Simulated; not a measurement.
## Molecular dynamics of K3Pb2S4O16, charge -1

Input:

```yaml
crystal:
  lattice:
    - [-2.792951, -1.612511, 14.008832]
    - [2.792951, -1.612511, 14.008832]
    - [0.0, 3.225022, 14.008832]
  atoms:
    - { symbol: K, position: [0.40655086, 0.37168857, 0.40098006] }
    - { symbol: K, position: [0.11480978, 0.06690117, 0.10980013] }
    - { symbol: Pb, position: [-0.01931828, 0.02095637, -0.01325714] }
    - { symbol: S, position: [0.26408523, 0.34984226, 0.30353164] }
    - { symbol: S, position: [0.2329171, 0.13960686, 0.22422205] }
    - { symbol: O, position: [0.28890994, 0.28919889, 0.43466593] }
    - { symbol: O, position: [0.23494698, 0.05332686, 0.20276523] }
    - { symbol: O, position: [0.58992036, 0.22130544, 0.08473505] }
    - { symbol: O, position: [0.11805304, 0.18801786, 0.54877668] }
    - { symbol: O, position: [0.11969, 0.6457092, 0.11342557] }
    - { symbol: O, position: [0.94369128, 0.30912647, 0.37365408] }
    - { symbol: O, position: [0.41537852, 0.85759132, 0.38693004] }
    - { symbol: O, position: [0.4021095, 0.3254066, 0.91319055] }
    - { symbol: K, position: [0.9143922, 0.93938271, 0.87744566] }
    - { symbol: Pb, position: [0.47747523, 0.50581798, 0.51558229] }
    - { symbol: S, position: [0.81818612, 0.78657692, 0.79716367] }
    - { symbol: S, position: [0.73773017, 0.6966062, 0.67249098] }
    - { symbol: O, position: [0.85983761, 0.73162715, 0.91703225] }
    - { symbol: O, position: [0.73704033, 0.69024894, 0.5653215] }
    - { symbol: O, position: [0.12333438, 0.62953022, 0.61303017] }
    - { symbol: O, position: [0.64287645, 0.63658727, 0.055722] }
    - { symbol: O, position: [0.63761861, 0.10772092, 0.63942278] }
    - { symbol: O, position: [0.44290385, 0.80048321, 0.88890221] }
    - { symbol: O, position: [0.90370627, 0.40330713, 0.83921472] }
    - { symbol: O, position: [0.88358168, 0.86784788, 0.42217799] }
total_charge: -1
basis:
  ecutwfc: 420.0
kpoints:
  mp_grid: { grid: [2, 2, 2] }
hamiltonian:
  xc: pbe
  dispersion: d3bj
scf:
  occupations: { method: fermi_dirac, width: 0.05 }
  lower_state_search: "off"
md:
  timestep: 1.5
  n_steps: 110
  ensemble: nve
  temperature: 800.0
  initial_velocities: maxwell_boltzmann
  seed: 682123
```

Command:

```bash
$ dft run input.yaml --threads 2 --pin off --max-ram 5120MiB --backend cpu --events-out ev --progress --plain --runs-dir out
```

It goes on from the last frame of an earlier run, with new velocities.

Output, in part (step lines):

```
md step     0: t =     0.00 fs  T =   800.0 K  F+E_penalty+E_count = -41106.52224057 eV  E_kin = 2.481792 eV  conserved = -41104.04044859 eV  (12 SCF iters)
md step     1: t =     1.50 fs  T =   874.6 K  F+E_penalty+E_count = -41106.75656753 eV  E_kin = 2.713184 eV  conserved = -41104.04338333 eV  (10 SCF iters)
md step     2: t =     3.00 fs  T =  1024.0 K  F+E_penalty+E_count = -41107.22603511 eV  E_kin = 3.176802 eV  conserved = -41104.04923272 eV  (10 SCF iters)
md step     3: t =     4.50 fs  T =  1219.9 K  F+E_penalty+E_count = -41107.84176347 eV  E_kin = 3.784282 eV  conserved = -41104.05748187 eV  (10 SCF iters)
md step     4: t =     6.00 fs  T =  1422.8 K  F+E_penalty+E_count = -41108.48109507 eV  E_kin = 4.413960 eV  conserved = -41104.06713547 eV  (10 SCF iters)
md step     5: t =     7.50 fs  T =  1589.0 K  F+E_penalty+E_count = -41109.00585342 eV  E_kin = 4.929560 eV  conserved = -41104.07629302 eV  (7 SCF iters)
md step     6: t =     9.00 fs  T =  1679.9 K  F+E_penalty+E_count = -41109.29378236 eV  E_kin = 5.211532 eV  conserved = -41104.08225028 eV  (6 SCF iters)
md step     7: t =    10.50 fs  T =  1675.2 K  F+E_penalty+E_count = -41109.27976001 eV  E_kin = 5.196889 eV  conserved = -41104.08287140 eV  (5 SCF iters)
[... lines left out ...]
md step   110: t =   165.00 fs  T =  1144.9 K  F+E_penalty+E_count = -41107.60893817 eV  E_kin = 3.551599 eV  conserved = -41104.05733869 eV  (10 SCF iters)
```

The steps, from the saved trajectory:

```
time (fs)  T (K)  potential energy less start (eV)  conserved less start (meV/atom)
      0.0    800                             0.000                             0.00
      4.5   1220                            -1.320                            -0.68
      9.0   1680                            -2.772                            -1.67
     13.5   1431                            -1.990                            -1.27
     18.0   1110                            -0.973                            -0.39
     22.5   1571                            -2.433                            -1.66
     27.0   1662                            -2.711                            -1.50
     31.5   1107                            -0.960                            -0.32
     36.0    893                            -0.293                            -0.22
     40.5   1184                            -1.205                            -0.55
     45.0   1673                            -2.739                            -1.19
     49.5   1749                            -2.986                            -1.70
     54.0   1341                            -1.698                            -0.77
     58.5   1442                            -2.015                            -0.97
     63.0   1726                            -2.919                            -1.82
     67.5   1315                            -1.612                            -0.61
     72.0    958                            -0.494                            -0.15
     76.5   1173                            -1.168                            -0.41
     81.0   1648                            -2.668                            -1.48
     85.5   1545                            -2.342                            -1.30
     90.0   1296                            -1.549                            -0.39
     94.5   1532                            -2.315                            -1.75
     99.0   1496                            -2.183                            -0.92
    103.5   1405                            -1.902                            -1.06
    108.0   1096                            -0.928                            -0.42
    112.5   1042                            -0.764                            -0.51
    117.0   1264                            -1.454                            -0.62
    121.5   1539                            -2.336                            -1.79
    126.0   1338                            -1.684                            -0.58
    130.5   1425                            -1.982                            -1.77
    135.0   1324                            -1.642                            -0.67
    139.5   1392                            -1.873                            -1.44
    144.0   1102                            -0.956                            -0.71
    148.5    879                            -0.248                            -0.15
    153.0   1225                            -1.343                            -0.92
    157.5   1473                            -2.129                            -1.58
    162.0   1176                            -1.182                            -0.64
```

All steps were run. The conserved energy stayed within 2.1 meV per atom of its start (net change -0.68 meV per atom), so the integration is sound. The system heated up, since it started high on the potential surface and ran downhill. A run of 0.17 ps of so small a system gives no equilibrium averages. Limits of this set-up: coarse k mesh, charged cell in a uniform background, uncorrected.

Mean squared displacements from the first frame to the last, about the centre of mass: K 0.31 Å², Pb 0.19 Å², S 0.18 Å², O 0.46 Å².

Last frame:

```xyz
25
Lattice="-2.7930 -1.6125 14.0088 2.7930 -1.6125 14.0088 0.0000 3.2250 14.0088" Properties=species:S:1:pos:R:3
K 0.246 -0.208 16.604
K -0.410 0.253 4.076
Pb 0.445 0.106 -0.299
S -0.009 -0.213 12.484
S -0.254 0.109 8.373
O -0.111 -0.574 13.823
O -0.318 0.360 6.988
O -1.362 -0.731 11.739
O 0.206 1.189 12.296
O 0.977 -0.884 11.745
O -1.980 -0.839 22.976
O 1.407 -0.786 23.044
O -0.544 1.944 22.752
K -0.197 0.343 37.702
Pb -0.224 -0.027 21.351
S -0.410 0.010 33.709
S 0.488 -0.198 29.539
O -0.674 -0.123 35.147
O 0.691 -0.132 28.189
O 1.211 0.755 19.012
O -0.565 -1.754 19.220
O -1.904 1.164 19.289
O 1.656 0.183 30.181
O -0.646 0.463 30.133
O 0.350 -1.630 29.980
```

The run took 14 min on 2 threads of Arm Neoverse V2, with other jobs on the host, peak memory 1.1 GiB.
